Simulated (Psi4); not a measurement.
# U-wB97X-D/cc-pVTZ (sweep point 3) run of SiClF2 (SMILES F[Si](F)Cl)

Aim: the vertical electron affinity of SiClF2 at U-wB97X-D/cc-pVTZ (sweep point 3), from 2 runs. Input form: a Python script.

Program for the calculation: Psi4 1.11.

### Step 1. Starting point

SiClF2: 4 atoms, total charge 0, spin state doublet. SMILES: `F[Si](F)Cl`. The shape is that of a PBE0-D4/def2-TZVP optimisation.

Bond lengths: F1–Si2 1.585 Å, Si2–F3 1.585 Å, Si2–Cl4 2.036 Å. Angles: F1–Si2–F3 107.0°, F1–Si2–Cl4 108.9°, F3–Si2–Cl4 108.9°.

### Step 2. A single-point energy at U-wB97X-D/cc-pVTZ (sweep point 3)

Input file clf2si.py:

```python
import psi4

psi4.set_memory('1600 MB')
psi4.set_num_threads(1)
psi4.core.set_output_file('run.log', False)

m = psi4.geometry("""
0 2
F      1.308200     0.129000     0.798000
Si     0.221200    -0.316500    -0.265700
F     -0.871800    -1.157400     0.514900
Cl    -0.657600     1.344900    -1.047300
symmetry c1
""")

options = {'basis': 'cc-pVTZ', 'reference': 'uks', 'puream': True, 'scf_type': 'pk', 'dft_radial_points': 99, 'dft_spherical_points': 590, 'maxiter': 150}
psi4.set_options(options)

E, wfn = psi4.energy("wb97x-d", return_wfn=True)
print(f'wb97x-d energy: {E:.10f} Eh')
```

Started as:

```console
$ python clf2si.py
```

run.log, cut to the lines that bear on the results:

```text
[...]
  Running in c1 symmetry.
[...]
  Nuclear repulsion =  217.599299908054007
[...]
  Multiplicity = 2
[...]
  Nalpha       = 25
  Nbeta        = 24
[...]
    Number of basis functions: 128
[...]
   @UKS iter   1:  -949.45395065701018   -4.16470e-01   4.42738e-03 DIIS/ADIIS
[...]
   @UKS iter   8:  -949.54921969519114   -1.79908e-07   8.00343e-07 DIIS
[...]
   @S^2 Observed:                7.514679401E-01
[...]
    Orbital Energies [Eh]
    ---------------------
    Alpha Occupied:
       1A   -101.751870     2A    -66.404665     3A    -24.834267
       4A    -24.834244     5A     -9.613619     6A     -7.359823
       7A     -7.353693     8A     -7.353226     9A     -5.505699
      10A     -3.851472    11A     -3.850089    12A     -3.849781
      13A     -1.337336    14A     -1.318349    15A     -0.958306
      16A     -0.684318    17A     -0.615827    18A     -0.589276
      19A     -0.584573    20A     -0.553121    21A     -0.537221
      22A     -0.527045    23A     -0.451164    24A     -0.443725
      25A     -0.340303
    Alpha Virtual:
[...]
  @UKS Final Energy:  -949.54921969519114
   => Energetics <=
    Nuclear Repulsion Energy =            217.5992999080540073
    One-Electron Energy =               -1748.8200966715032791
    Two-Electron Energy =                 632.5040012581669089
    DFT Exchange-Correlation Energy =     -50.8319114293608578
    Empirical Dispersion Energy =          -0.0005127605479341
    VV10 Nonlocal Energy =                  0.0000000000000000
    Total Energy =                       -949.5492196951911410
[...]
 Multipole Moments:
 ------------------------------------------------------------------------------------
     Multipole            Electronic (a.u.)      Nuclear  (a.u.)        Total (a.u.)
 ------------------------------------------------------------------------------------
 L = 1.  Multiply by 2.5417464519 to convert [e a0] to [Debye]
 Dipole X            :          0.1614295           -0.0394346            0.1219948
 Dipole Y            :         -0.3782655            0.2454116           -0.1328539
 Dipole Z            :          0.4741549           -0.8120431           -0.3378882
 Magnitude           :                                                    0.3830161
[...]
```

Standard output:

```text
wb97x-d energy: -949.5492196952 Eh
```

Wall time 24 s (1 thread of AMD EPYC 9R45 (Zen 5), shared host); peak memory 1.3 GiB.

### Step 3. The singlet anion, same level

Input file clf2si.py:

```python
import psi4

psi4.set_memory(1600000000)
psi4.set_num_threads(1)
psi4.set_output_file('clf2si.out', False)

geom = psi4.geometry("""
-1 1
F      1.308200     0.129000     0.798000
Si     0.221200    -0.316500    -0.265700
F     -0.871800    -1.157400     0.514900
Cl    -0.657600     1.344900    -1.047300
units angstrom
symmetry c1
""")

options = {'puream': True, 'scf_type': 'pk', 'dft_radial_points': 99, 'dft_spherical_points': 590}
psi4.set_options(options)

result = psi4.energy("wb97x-d/cc-pVTZ")
print(f'total energy {result:.8f} hartree = {result * 27.211386:.5f} eV')
```

Started as:

```console
$ python clf2si.py
```

clf2si.out, cut to the lines that bear on the results:

```text
[...]
  Running in c1 symmetry.
[...]
  Nuclear repulsion =  217.599299908054007
[...]
  Multiplicity = 1
[...]
  Nalpha       = 25
  Nbeta        = 25
[...]
    Number of basis functions: 128
[...]
   @RKS iter   1:  -949.46280126141869   -4.25320e-01   5.01297e-03 DIIS/ADIIS
[...]
   @RKS iter   8:  -949.59938239405244   -1.66014e-07   5.46315e-07 DIIS
[...]
    Orbital Energies [Eh]
    ---------------------
    Doubly Occupied:
       1A   -101.515219     2A    -66.096547     3A    -24.590718
       4A    -24.590699     5A     -9.380122     6A     -7.123966
       7A     -7.120612     8A     -7.120258     9A     -5.202585
      10A     -3.547955    11A     -3.547820    12A     -3.542300
      13A     -1.098009    14A     -1.079920    15A     -0.728782
      16A     -0.443041    17A     -0.379635    18A     -0.356244
      19A     -0.345703    20A     -0.319368    21A     -0.305642
      22A     -0.292395    23A     -0.229399    24A     -0.225392
      25A     -0.031421
[...]
  @RKS Final Energy:  -949.59938239405244
   => Energetics <=
    Nuclear Repulsion Energy =            217.5992999080540073
    One-Electron Energy =               -1760.9433777161125363
    Two-Electron Energy =                 644.7403100932166353
    DFT Exchange-Correlation Energy =     -50.9951019186626482
    Empirical Dispersion Energy =          -0.0005127605479341
    VV10 Nonlocal Energy =                  0.0000000000000000
    Total Energy =                       -949.5993823940524408
[...]
 Multipole Moments:
 ------------------------------------------------------------------------------------
     Multipole            Electronic (a.u.)      Nuclear  (a.u.)        Total (a.u.)
 ------------------------------------------------------------------------------------
 L = 1.  Multiply by 2.5417464519 to convert [e a0] to [Debye]
 Dipole X            :         -0.4417862           -0.0394346           -0.4812209
 Dipole Y            :          0.4330804            0.2454116            0.6784921
 Dipole Z            :          1.4329434           -0.8120431            0.6209003
 Magnitude           :                                                    1.0379991
[...]
```

The script printed:

```text
total energy -949.59938239 hartree = -25839.91534 eV
```

Run time: 20 s. Hardware: 1 thread of AMD EPYC 9R45 (Zen 5), shared host; peak memory 1.3 GiB.

### Step 4. What came out

At U-wB97X-D/cc-pVTZ (sweep point 3):

```
                                                            quantity          value
                                        doublet SiClF2: total energy  -949.54922 Eh
                                       doublet SiClF2: dipole moment         0.97 D
                  doublet SiClF2: HOMO energy (highest over α and β)       -9.26 eV
                   doublet SiClF2: LUMO energy (lowest over α and β)       -2.15 eV
                                   doublet SiClF2: dispersion energy   -1.35 kJ/mol
                                                doublet SiClF2: ⟨S²⟩          0.751
                                         singlet anion: total energy  -949.59938 Eh
                                          singlet anion: HOMO energy       -0.86 eV
                                          singlet anion: LUMO energy        8.88 eV
singlet anion: HOMO–LUMO gap (to an unbound level, set by the basis)        9.74 eV
                                    singlet anion: dispersion energy   -1.35 kJ/mol
                   vertical electron affinity (to the singlet anion)       1.365 eV
```

In words: At fixed nuclei the extra electron is bound by 1.36 eV (132 kJ/mol). 
